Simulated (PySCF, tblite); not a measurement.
# C₄H₁₃AsOSi₂: geometry, infrared bands and NMR shifts

Wanted: the infrared bands and NMR shifts of C₄H₁₃AsOSi₂ (`CC(=O)[C@@H]([SiH3])[Si@@H](C)[AsH2]`), by calculation.

The runs use tblite 0.8.0 and PySCF 2.14.0, with density-fitted response routines of our own; the level of theory stands in each step. All values are computed, except where a source is named. Atoms are numbered from 0 throughout.

### 1 The molecule as given

21 atoms, charge 0, multiplicity 1; geometry from: force field or distance geometry start.

Bonds of the start (Å): C0–C1 1.50, C1–O2 1.22, C1–C3 1.49, C3–Si4 1.86, C3–Si5 1.83, Si5–C6 1.87, Si5–As7 2.29, C0–H8 1.12, C0–H9 1.10, C0–H10 1.10, C3–H11 1.13, Si4–H12 1.48, Si4–H13 1.45, Si4–H14 1.47, Si5–H15 1.48, C6–H16 1.10, C6–H17 1.09, C6–H18 1.13, As7–H19 1.54, As7–H20 1.53.

### 2 Optimising the geometry with GFN2-xTB

What the job is given:

```
{"job": {"kind": "relax", "xc": "GFN2-xTB", "basis": "xTB"}, "charge": 0, "multiplicity": 1}
C      2.639800     0.735900    -1.062800
C      1.146200     0.663800    -0.920700
O      0.405900     1.504100    -1.405600
C      0.469900    -0.429800    -0.164400
Si     1.086900    -0.378100     1.589900
Si    -1.338000    -0.302700    -0.404900
C     -2.310500    -1.728200     0.305400
As    -2.301000     1.677400     0.211700
H      2.811200     1.080300    -2.109500
H      3.046800     1.442200    -0.320500
H      3.141500    -0.239400    -0.931500
H      0.797600    -1.437600    -0.565500
H      2.522700    -0.742300     1.513300
H      0.494400    -1.377000     2.459600
H      1.041800     0.999300     2.110400
H     -1.545200    -0.433000    -1.860900
H     -1.907500    -2.659200    -0.107800
H     -2.405100    -1.717000     1.392500
H     -3.352000    -1.612600    -0.109400
H     -2.827400     2.511700    -0.966600
H     -1.626900     2.458900     1.346800
```

The run is started by

```bash
$ OMP_NUM_THREADS=1 python probes_run.py task.json out
```

The driver reads the jobs from task.json and runs them one after another.

Log:

```text
step      E/eV     max force
  0    -680.64371    3.058
  1    -681.03128    2.855
  2    -681.45376    1.992
  3    -681.74993    1.944
  4    -681.92232    1.171
  5    -682.02024    0.834
  6    -682.08104    0.568
  7    -682.11694    0.472
  8    -682.14080    0.437
  9    -682.15412    0.364
 10    -682.16562    0.270
 11    -682.17448    0.325
 12    -682.18262    0.236
 13    -682.18968    0.236
 14    -682.19635    0.252
 15    -682.20443    0.407
 16    -682.21405    0.442
 17    -682.22275    0.303
 18    -682.22923    0.204
 19    -682.23379    0.191
 20    -682.23743    0.170
 21    -682.24100    0.174
 22    -682.24451    0.138
 23    -682.24800    0.183
 24    -682.25196    0.176
 25    -682.25689    0.180
 26    -682.26250    0.175
 27    -682.26812    0.175
 28    -682.27315    0.177
 29    -682.27730    0.138
 30    -682.28053    0.134
 31    -682.28273    0.100
 32    -682.28405    0.078
 33    -682.28499    0.075
 34    -682.28597    0.108
 35    -682.28710    0.136
 36    -682.28816    0.116
 37    -682.28886    0.064
 38    -682.28926    0.055
 39    -682.28958    0.040
 40    -682.28992    0.053
 41    -682.29025    0.045
 42    -682.29053    0.036
 43    -682.29079    0.043
 44    -682.29108    0.054
 45    -682.29146    0.059
 46    -682.29190    0.062
 47    -682.29226    0.045
 48    -682.29250    0.031
 49    -682.29268    0.034
 50    -682.29284    0.034
 51    -682.29303    0.036
 52    -682.29327    0.036
 53    -682.29357    0.058
 54    -682.29385    0.055
 55    -682.29405    0.030
 56    -682.29418    0.024
 57    -682.29431    0.029
 58    -682.29450    0.052
 59    -682.29479    0.067
 60    -682.29518    0.061
 61    -682.29561    0.059
 62    -682.29599    0.055
 63    -682.29633    0.043
 64    -682.29668    0.061
 65    -682.29706    0.065
 66    -682.29746    0.051
 67    -682.29785    0.043
 68    -682.29821    0.040
 69    -682.29853    0.039
 70    -682.29883    0.044
 71    -682.29916    0.053
 72    -682.29949    0.043
 73    -682.29980    0.035
 74    -682.30004    0.036
 75    -682.30029    0.039
 76    -682.30059    0.043
 77    -682.30098    0.044
 78    -682.30138    0.048
 79    -682.30175    0.056
 80    -682.30210    0.057
 81    -682.30262    0.067
 82    -682.30325    0.060
 83    -682.30411    0.057
 84    -682.30471    0.060
 85    -682.30540    0.076
 86    -682.30608    0.077
 87    -682.30704    0.083
 88    -682.30791    0.078
 89    -682.30876    0.106
 90    -682.30949    0.121
 91    -682.31088    0.092
 92    -682.31346    0.116
 93    -682.31458    0.090
 94    -682.31546    0.159
 95    -682.31677    0.092
 96    -682.31856    0.073
 97    -682.32027    0.110
 98    -682.32251    0.157
 99    -682.32455    0.114
100    -682.32334    0.288
101    -682.32764    0.082
102    -682.32883    0.095
103    -682.33153    0.174
104    -682.33387    0.107
105    -682.33801    0.113
106    -682.34175    0.234
107    -682.34665    0.138
108    -682.35006    0.170
109    -682.35378    0.148
110    -682.35658    0.313
111    -682.35862    0.237
112    -682.36009    0.268
113    -682.36352    0.108
114    -682.36643    0.214
115    -682.36976    0.295
116    -682.37398    0.235
117    -682.37960    0.205
118    -682.38549    0.145
119    -682.37165    0.662
120    -682.39223    0.171
121    -682.39581    0.121
122    -682.40014    0.486
123    -682.41023    0.185
124    -682.41851    0.169
125    -682.44096    0.396
126    -682.45872    0.235
127    -682.47110    0.218
128    -682.47299    0.287
129    -682.47866    0.191
130    -682.48182    0.139
131    -682.48539    0.100
132    -682.49097    0.148
133    -682.49426    0.119
134    -682.49811    0.116
135    -682.50061    0.108
136    -682.50286    0.098
137    -682.50467    0.113
138    -682.50602    0.100
139    -682.50708    0.094
140    -682.50812    0.070
141    -682.50939    0.080
142    -682.51062    0.109
143    -682.51202    0.095
144    -682.51318    0.078
145    -682.51409    0.085
146    -682.51489    0.076
147    -682.51573    0.071
148    -682.51661    0.062
149    -682.51745    0.065
150    -682.51824    0.063
151    -682.51914    0.088
152    -682.52027    0.087
153    -682.52170    0.078
154    -682.52329    0.070
155    -682.52502    0.073
156    -682.52697    0.111
157    -682.52909    0.103
158    -682.53097    0.084
159    -682.53243    0.068
160    -682.53354    0.069
161    -682.53446    0.066
162    -682.53522    0.063
163    -682.53586    0.047
164    -682.53645    0.050
165    -682.53710    0.060
166    -682.53782    0.055
167    -682.53852    0.055
168    -682.53920    0.051
169    -682.53993    0.059
170    -682.54084    0.062
171    -682.54177    0.066
172    -682.54252    0.044
173    -682.54301    0.037
174    -682.54333    0.029
175    -682.54356    0.030
176    -682.54375    0.027
177    -682.54392    0.031
178    -682.54413    0.028
179    -682.54439    0.035
180    -682.54470    0.040
181    -682.54508    0.037
182    -682.54550    0.036
183    -682.54595    0.035
184    -682.54637    0.032
185    -682.54672    0.036
186    -682.54703    0.030
187    -682.54735    0.031
188    -682.54776    0.048
189    -682.54821    0.057
190    -682.54867    0.058
191    -682.54921    0.047
192    -682.54988    0.069
193    -682.55067    0.103
194    -682.55156    0.126
195    -682.55248    0.123
196    -682.55336    0.079
197    -682.55370    0.092
198    -682.55447    0.057
199    -682.55478    0.038
200    -682.55508    0.029
201    -682.55527    0.028
202    -682.55552    0.030
203    -682.55566    0.024
204    -682.55575    0.019
205    -682.55582    0.019
206    -682.55590    0.018
207    -682.55597    0.020
208    -682.55605    0.023
209    -682.55613    0.024
210    -682.55621    0.017
211    -682.55626    0.016
212    -682.55631    0.017
213    -682.55635    0.014
214    -682.55639    0.012
215    -682.55643    0.016
216    -682.55646    0.015
217    -682.55649    0.012
218    -682.55651    0.010
```

Relaxation path: (not every step is listed)

```tsv
step	energy from step 0 (eV)	largest force (eV/Å)
0	0.0000	3.0585
1	-0.3876	2.8547
2	-0.8100	1.9916
3	-1.1062	1.9437
4	-1.2786	1.1706
5	-1.3765	0.8339
6	-1.4373	0.5676
7	-1.4732	0.4717
8	-1.4971	0.4365
28	-1.6294	0.1772
48	-1.6488	0.0306
68	-1.6545	0.0405
88	-1.6642	0.0776
108	-1.7063	0.1701
128	-1.8293	0.2869
148	-1.8729	0.0617
168	-1.8955	0.0506
188	-1.9040	0.0476
208	-1.9123	0.0235
213	-1.9126	0.0145
214	-1.9127	0.0124
215	-1.9127	0.0157
216	-1.9127	0.0151
217	-1.9128	0.0118
218	-1.9128	0.0097
```

Close pairs (by a distance rule), those that changed most:

```tsv
bond	before (Å)	after (Å)	change (Å)
C3–Si5	1.828	1.935	+0.107
C3–Si4	1.860	1.910	+0.050
As7–H20	1.534	1.489	-0.045
C3–H11	1.133	1.090	-0.043
C6–H18	1.127	1.085	-0.042
Si5–C6	1.866	1.905	+0.039
C0–H8	1.115	1.087	-0.028
Si5–As7	2.287	2.314	+0.027
```

The final coordinates are the input of the step that follows.

### 3 Infrared spectrum with GFN2-xTB

What the job is given:

```
{"job": {"kind": "ir", "xc": "GFN2-xTB", "basis": "xTB"}, "charge": 0, "multiplicity": 1}
C      2.463015     0.665638    -1.439449
C      1.300168     0.840895    -0.494156
O      0.910194     1.953200    -0.176844
C      0.659626    -0.383447     0.002236
Si     0.911957    -0.465975     1.893687
Si    -1.205678    -0.195957    -0.477058
C     -2.201779    -1.560770     0.403011
As    -1.816732     1.930205     0.201833
H      2.851640     1.633282    -1.747285
H      3.249182     0.093986    -0.949580
H      2.135848     0.108838    -2.315660
H      1.100294    -1.265369    -0.463277
H      2.348757    -0.340202     2.164855
H      0.456960    -1.788139     2.333569
H      0.169944     0.603758     2.559832
H     -1.225894    -0.530880    -1.927055
H     -1.740478    -2.538386     0.316449
H     -2.313997    -1.334846     1.459981
H     -3.196439    -1.624211    -0.026233
H     -3.269991     1.693290    -0.172331
H     -1.595519     2.522032    -1.146996
```

Log:

```text
mode    cm-1     km/mol
  1      45.9      1.24
  2      46.8      3.38
  3      98.9      0.33
  4     111.6      0.49
  5     119.9      2.20
  6     123.2      2.28
  7     127.2      3.01
  8     142.0      0.35
  9     147.9      7.06
 10     203.2      7.46
 11     219.2      8.86
 12     245.1      2.28
 13     341.4      9.83
 14     379.3      2.16
 15     503.7     30.56
 16     518.6     24.67
 17     546.3     28.13
 18     569.6     13.21
 19     590.9     67.23
 20     636.8     75.74
 21     642.4     61.76
 22     670.3     19.19
 23     707.9    145.51
 24     747.7     23.87
 25     765.8    235.62
 26     779.1    163.73
 27     786.7    321.66
 28     796.7    195.83
 29     815.3    157.88
 30     822.7     95.50
 31     924.9     28.71
 32     983.7     22.21
 33     991.0      8.90
 34    1024.2    180.79
 35    1066.8     63.90
 36    1151.2     52.78
 37    1258.5    264.68
 38    1364.6      7.66
 39    1365.5     42.33
 40    1456.3     11.00
 41    1462.7      8.26
 42    1483.1      0.66
 43    1489.3      0.83
 44    1671.3    300.07
 45    1814.9    791.25
 46    1991.9    429.48
 47    2048.0    467.67
 48    2232.6    344.24
 49    2246.3    225.78
 50    2266.8    267.31
 51    2959.9     29.65
 52    3017.8     10.95
 53    3024.2      5.26
 54    3026.0     29.89
 55    3046.9     12.91
 56    3047.2     22.03
 57    3049.4     27.04
```

The strongest bands and the atoms that carry them (share of the mass-weighted mode):

```tsv
cm⁻¹	km/mol	atoms
787	321.7	C3 37 %, Si4 17 %, H13 12 %
1258	264.7	C1 39 %, H11 27 %, C3 26 %
1671	300.1	C1 62 %, O2 35 %
1815	791.2	H19 98 %
1992	429.5	H20 96 %
2048	467.7	H15 94 %
2233	344.2	H12 94 %
2267	267.3	H14 96 %
```

### 4 NMR shieldings: PBE0/pcSseg-1

Settings changed since step 3:

```diff
@@ -1,2 +1,2 @@
-{"job": {"kind": "ir", "xc": "GFN2-xTB", "basis": "xTB"}, "charge": 0, "multiplicity": 1}
+{"job": {"kind": "nmr", "xc": "PBE0", "basis": "pcSseg-1"}, "charge": 0, "multiplicity": 1}
 C      2.463015     0.665638    -1.439449
```

Method: GIAO PBE0/pcSseg-1 NMR shielding, non-relativistic, gas phase.

Log:

```text
coarse grid: 78192 points
cycle   1  E = -3049.1129256305  dE = -1.267e-01  |g| = 1.070e+00  |ddm| = 4.190e+00
cycle   2  E = -3048.6996734392  dE =  4.133e-01  |g| = 1.720e+00  |ddm| = 2.787e+00
cycle   3  E = -3049.2432367181  dE = -5.436e-01  |g| = 4.199e-01  |ddm| = 2.413e+00
cycle   4  E = -3049.2743892498  dE = -3.115e-02  |g| = 8.646e-02  |ddm| = 3.825e-01
cycle   5  E = -3049.2758439473  dE = -1.455e-03  |g| = 2.479e-02  |ddm| = 1.098e-01
cycle   6  E = -3049.2760076852  dE = -1.637e-04  |g| = 6.842e-03  |ddm| = 3.581e-02
cycle   7  E = -3049.2760192529  dE = -1.157e-05  |g| = 1.829e-03  |ddm| = 8.396e-03
cycle   8  E = -3049.2760200620  dE = -8.091e-07  |g| = 4.002e-04  |ddm| = 2.597e-03
final grid: 162808 points
cycle   9  E = -3049.2759526612  dE = -6.065e-08  |g| = 6.545e-04  |ddm| = 3.156e-03
cycle  10  E = -3049.2759524400  dE =  2.213e-07  |g| = 1.259e-03  |ddm| = 1.558e-03
cycle  11  E = -3049.2759527493  dE = -3.093e-07  |g| = 1.203e-04  |ddm| = 1.061e-03
cycle  12  E = -3049.2759527529  dE = -3.651e-09  |g| = 1.655e-05  |ddm| = 1.547e-04
cycle  13  E = -3049.2759527530  dE = -4.775e-11  |g| = 4.978e-06  |ddm| = 2.508e-05
converged SCF energy = -3049.2759527530

GIAO shielding tensors (ppm)
atom      isotropic    diamagn.    paramagn.     s11        s22        s33       span
  0 C      152.029     252.196    -100.167    126.106    137.219    192.763     66.658
  1 C      -31.785     253.753    -285.538   -110.830    -86.429    101.903    212.733
  2 O     -295.573     405.072    -700.645   -832.829   -384.195    330.305   1163.134
  3 C      153.987     263.619    -109.632    125.143    150.040    186.779     61.636
  4 Si     419.933     881.452    -461.519    384.760    416.249    458.789     74.029
  5 Si     351.188     881.287    -530.099    291.030    359.601    402.934    111.904
  6 C      189.006     254.083     -65.077    182.855    189.521    194.641     11.787
  7 As    1996.638    2878.019    -881.381   1831.327   1992.469   2166.119    334.792
  8 H       29.758      29.046       0.712     25.897     27.763     35.615      9.718
  9 H       29.291      30.004      -0.712     25.929     28.917     33.028      7.099
 10 H       29.341      30.895      -1.554     26.275     29.102     32.646      6.371
 11 H       29.410      36.962      -7.552     26.675     28.070     33.485      6.809
 12 H       27.818      29.792      -1.975     23.862     26.031     33.560      9.699
 13 H       27.819      30.714      -2.895     24.100     26.362     32.995      8.895
 14 H       27.387      30.126      -2.739     22.717     28.458     30.986      8.268
 15 H       26.411      30.600      -4.190     22.971     24.533     31.727      8.756
 16 H       31.372      31.812      -0.440     26.175     28.876     39.064     12.890
 17 H       31.399      31.745      -0.346     27.312     30.124     36.760      9.448
 18 H       31.426      29.360       2.066     26.360     28.605     39.312     12.952
 19 H       30.154      29.706       0.448     21.883     24.880     43.699     21.816
 20 H       29.920      30.618      -0.698     22.168     25.044     42.550     20.382
```

Run time: 2.6 min. Hardware: 1 thread of Intel Xeon at 2.50GHz, shared host; peak memory 1.2 GiB.

The references, computed at this level on geometries of the same kind, shield at (ppm): ¹H TMS 31.72, ¹³C TMS 186.9, ²⁹Si TMS 349.2, ¹⁷O H2O 336.1, ⁷⁵As AsH3 1989. Their shielding less the atom's gives the shift. The references are single molecules in the gas phase, so shifts against H2O, NH3, PH3, H3PO4 or CFCl3 are not on the usual liquid scales and can be off by tens of ppm. Shifts against hydride references such as AlH4− lie on their own scale. Atoms listed in one row are averaged.

```tsv
atoms	environment	σ (ppm)	δ (ppm)
C1	ketone carbonyl carbon	-31.8	218.7
C0	methyl carbon α to a carbonyl	152.0	34.9
C3	sp3 CH bonded to 2 Si, α to a carbonyl	154.0	32.9
C6	methyl carbon bonded to Si	189.0	-2.1
H15	hydrogen on a silicon bonded to 2 C, As	26.41	5.31
H12, H13, H14	hydrogen on a silicon bonded to C	27.67	4.04
H11	hydrogen on an sp3 CH bonded to 2 Si, α to a carbonyl	29.41	2.31
H8, H9, H10	hydrogen on a methyl carbon α to a carbonyl	29.46	2.25
H19, H20	hydrogen on an arsenic bonded to Si	30.04	1.68
H16, H17, H18	hydrogen on a methyl carbon bonded to Si	31.40	0.32
O2	ketone oxygen	-295.6	631.7
Si5	silicon bonded to 2 C, As, H	351.2	-2.0
Si4	silicon bonded to C, 3 H	419.9	-70.8
As7	arsenic bonded to Si, 2 H	1997	-8
```

Charges from the same density, by scheme (e):

```tsv
atoms	Mulliken	IAO	Hirshfeld	ESP fit
C0	-0.23	-0.47	-0.12	-0.51
C1	0.18	0.39	0.16	0.57
O2	-0.39	-0.45	-0.22	-0.47
C3	-0.82	-0.69	-0.21	-0.30
Si4	0.52	0.61	0.31	0.41
Si5	0.74	0.71	0.30	0.41
C6	-0.62	-0.71	-0.21	-0.53
As7	-0.27	0.01	0.04	-0.16
```

Mayer bond orders: C0–C1 1.02, C1–O2 1.90, C1–C3 0.95, C3–Si4 0.84, C3–Si5 0.78, Si5–C6 0.97, Si5–As7 1.01.

### 5 What came out

| quantity | value |
| --- | --- |
| strongest single infrared mode (GFN2-xTB) | 1815 cm⁻¹, 791 km/mol |
| zero-point energy (GFN2-xTB) | 92.5 kcal/mol |
| ¹³C shifts against TMS (PBE0/pcSseg-1) | 218.7, 34.9, 32.9, -2.1 ppm |
| ¹H shifts against TMS (PBE0/pcSseg-1, means over atoms taken as alike) | 5.31, 4.04, 2.31, 2.25, 1.68, 0.32 ppm |
| ¹⁷O shifts against H2O (PBE0/pcSseg-1) | 631.7 ppm |
| ²⁹Si shifts against TMS (PBE0/pcSseg-1) | -2.0, -70.8 ppm |
| ⁷⁵As shifts against AsH3 (PBE0/pcSseg-1) | -8 ppm |

What this shows: Relaxing lowered the energy by 1.913 eV in 218 steps; the close pair that moved most is C3–Si5, from 1.828 to 1.935 Å. All 57 modes are real, so the xTB geometry is a minimum. The strongest single mode, at 1815 cm⁻¹, moves mainly H19. GFN2-xTB is a fitted tight-binding method: band positions and strengths are rough. Its intensities can rank the bands wrongly. C1 (ketone carbonyl carbon) lies farthest downfield among carbon, at 218.7 ppm; the double bond to the heteroatom, with no lone-pair donor beside it, deshields it most. At PBE0/pcSseg-1: The widest tensor belongs to O2: span 1163 ppm, with a paramagnetic part of -701 ppm. Spin-orbit coupling is left out, which matters for shieldings and couplings at and beside the heavy atoms.
